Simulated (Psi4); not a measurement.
# TPSS/def2-TZVP run of GeH4 (germane)

Aim: the vertical ionisation energy of GeH4 (germane) at TPSS/def2-TZVP, from 2 runs. 

Program for the calculation: Psi4 1.11.

2 further runs of the same task are left out: 2 set aside as unsound or not needed.

**1. The system as given**

GeH4 has 5 atoms, charge 0, and is taken as a singlet. As SMILES, `[GeH4]`. The coordinates come from a PBE0-D4/def2-TZVP relaxation.

Bond lengths: Ge1–H2 1.534 Å, Ge1–H3 1.534 Å, Ge1–H4 1.534 Å, Ge1–H5 1.534 Å. Angles: H2–Ge1–H3 109.5°, H2–Ge1–H4 109.5°, H2–Ge1–H5 109.5°, H3–Ge1–H4 109.5°, H3–Ge1–H5 109.5°, H4–Ge1–H5 109.5°.

**2. A single-point energy at TPSS/def2-TZVP**

Input file input.in:

```
memory 1.6 GB

molecule {
  Ge
  H 1 1.534034
  H 1 1.534065 2 109.4623
  H 1 1.534104 2 109.46631 3 -119.97844
  H 1 1.534155 2 109.48738 3 120.00406
  symmetry c1
}

set basis def2-TZVP
set puream true
set e_convergence 1e-09
set d_convergence 1e-08
set scf_type pk
set dft_radial_points 99
set dft_spherical_points 590

energy('tpss')
```

On the command line:

```bash
$ psi4 input.in input.out -n 1
```

input.out, cut to the lines that bear on the results:

```text
[...]
  Running in c1 symmetry.
[...]
  Nuclear repulsion =   45.420429690593423
[...]
  Multiplicity = 1
[...]
  Nalpha       = 18
  Nbeta        = 18
[...]
    Number of basis functions: 72
[...]
   @RKS iter   1: -2077.50333255920486   -1.15995e+00   4.52845e-02 ADIIS/DIIS
[...]
   @RKS iter  10: -2079.36778091449924   -1.81899e-12   7.85128e-09 DIIS
[...]
    Orbital Energies [Eh]
    ---------------------
    Doubly Occupied:
       1A   -397.709257     2A    -49.288113     3A    -43.825011
       4A    -43.825011     5A    -43.825010     6A     -6.025272
       7A     -4.212522     8A     -4.212521     9A     -4.212520
      10A     -1.088869    11A     -1.088869    12A     -1.088867
      13A     -1.086569    14A     -1.086568    15A     -0.520166
      16A     -0.315362    17A     -0.315338    18A     -0.315326
[...]
  @RKS Final Energy: -2079.36778091449924
   => Energetics <=
    Nuclear Repulsion Energy =             45.4204296905934228
    One-Electron Energy =               -2986.9851855488259389
    Two-Electron Energy =                 942.6538792494768586
    DFT Exchange-Correlation Energy =     -80.4569043057432509
    Empirical Dispersion Energy =           0.0000000000000000
    VV10 Nonlocal Energy =                  0.0000000000000000
    Total Energy =                      -2079.3677809144992352
[...]
 Multipole Moments:
 ------------------------------------------------------------------------------------
     Multipole            Electronic (a.u.)      Nuclear  (a.u.)        Total (a.u.)
 ------------------------------------------------------------------------------------
 L = 1.  Multiply by 2.5417464519 to convert [e a0] to [Debye]
 Dipole X            :          0.0005970           -0.0004491            0.0001480
 Dipole Y            :         -0.0006019            0.0004563           -0.0001457
 Dipole Z            :          0.0001990           -0.0001341            0.0000649
 Magnitude           :                                                    0.0002175
[...]
```

Wall time 23 s (1 thread of Intel Xeon Platinum 8375C at 2.90GHz (Ice Lake), shared host); peak memory 0.97 GiB.

**3. The doublet cation: energy and gradient at UTPSS/def2-TZVP**

Input file geh4.dat:

```
memory 1600 MB

molecule {
  1 2
  Ge
  H 1 r2
  H 1 r3 2 a3
  H 1 r4 2 a4 3 d4
  H 1 r5 2 a5 3 d5

  r2 = 1.534034
  r3 = 1.534065
  a3 = 109.4623
  r4 = 1.534104
  a4 = 109.46631
  d4 = -119.97844
  r5 = 1.534155
  a5 = 109.48738
  d5 = 120.00406
  units angstrom
  symmetry c1
  no_reorient
  no_com
}

set {
  basis                def2-TZVP
  reference            uks
  puream               true
  e_convergence        1e-09
  d_convergence        1e-08
  scf_type             pk
  dft_radial_points    99
  dft_spherical_points 590
  maxiter              100
}

e_tot, wfn = gradient("tpss", return_wfn=True)
oeprop(wfn, "QUADRUPOLE", "DIPOLE", "MULLIKEN_CHARGES")
print_variables()
```

On the command line:

```bash
$ psi4 -n 1 geh4.dat geh4.out
```

geh4.out, cut to the lines that bear on the results:

```text
[...]
  Running in c1 symmetry.
[...]
  Nuclear repulsion =   45.420429690593423
[...]
  Multiplicity = 2
[...]
  Nalpha       = 18
  Nbeta        = 17
[...]
    Number of basis functions: 72
[...]
   @UKS iter   1: -2077.30714226223199   -9.63755e-01   4.36449e-02 DIIS/ADIIS
[...]
   @UKS iter  27: -2078.92493504265349   -5.00222e-12   6.73936e-09 DIIS
[...]
   @S^2 Observed:                7.578195334E-01
[...]
  @UKS Final Energy: -2078.92493504265349
   => Energetics <=
    Nuclear Repulsion Energy =             45.4204296905934228
    One-Electron Energy =               -2976.0362023048082847
    Two-Electron Energy =                 931.8373256244653930
    DFT Exchange-Correlation Energy =     -80.1464880529039618
    Empirical Dispersion Energy =           0.0000000000000000
    VV10 Nonlocal Energy =                  0.0000000000000000
    Total Energy =                      -2078.9249350426534875
[...]
  -Total Gradient:
     Atom            X                  Y                   Z
    ------   -----------------  -----------------  -----------------
       1       -0.000095064429     0.000058818272    -0.000051757727
       2        0.000011031107     0.018528455355    -0.014821372451
       3        0.000015427158    -0.007842535933     0.022440148217
       4        0.022826283897    -0.005365217109    -0.003777221955
       5       -0.022757509145    -0.005379880962    -0.003789645008
[...]
 Multipole Moments:
 ------------------------------------------------------------------------------------
     Multipole            Electronic (a.u.)      Nuclear  (a.u.)        Total (a.u.)
 ------------------------------------------------------------------------------------
 L = 1.  Multiply by 2.5417464519 to convert [e a0] to [Debye]
 Dipole X            :         -0.0000818           -0.0004491           -0.0005309
 Dipole Y            :         -0.0002212            0.0004563            0.0002350
 Dipole Z            :         -0.0003728           -0.0001341           -0.0005069
 Magnitude           :                                                    0.0007708
 L = 2.  Multiply by 1.3450342976 to convert [e a0^2] to [Debye ang]
 Quadrupole XX       :        -22.5796378           11.2074527          -11.3721851
 Quadrupole XY       :          0.0023897           -0.0010448            0.0013448
[...]
```

It took 99 s on 1 thread of Intel Xeon Platinum 8375C at 2.90GHz (Ice Lake), shared host; peak memory 0.97 GiB.

**4. Outcome**

At TPSS/def2-TZVP:

| quantity | value |
| --- | --- |
| singlet GeH4: total energy | -2079.36778 Eh |
| singlet GeH4: dipole moment | 0.00 D |
| singlet GeH4: HOMO energy | -8.58 eV |
| singlet GeH4: LUMO energy | 0.45 eV |
| singlet GeH4: HOMO–LUMO gap | 9.03 eV |
| doublet cation: total energy | -2078.92494 Eh |
| doublet cation: HOMO energy (highest over α and β) | -15.72 eV |
| doublet cation: LUMO energy (lowest over α and β) | -15.54 eV |
| doublet cation: ⟨S²⟩ | 0.758 |
| doublet cation: largest force on an atom | 1.222 eV/Å |
| vertical ionisation energy (to the doublet cation) | 12.050 eV |

**Reading.** Removing an electron at fixed nuclei costs 12.05 eV (278 kcal/mol). The negative HOMO energy of the first species, 8.58 eV, lies 3.47 eV below that difference.
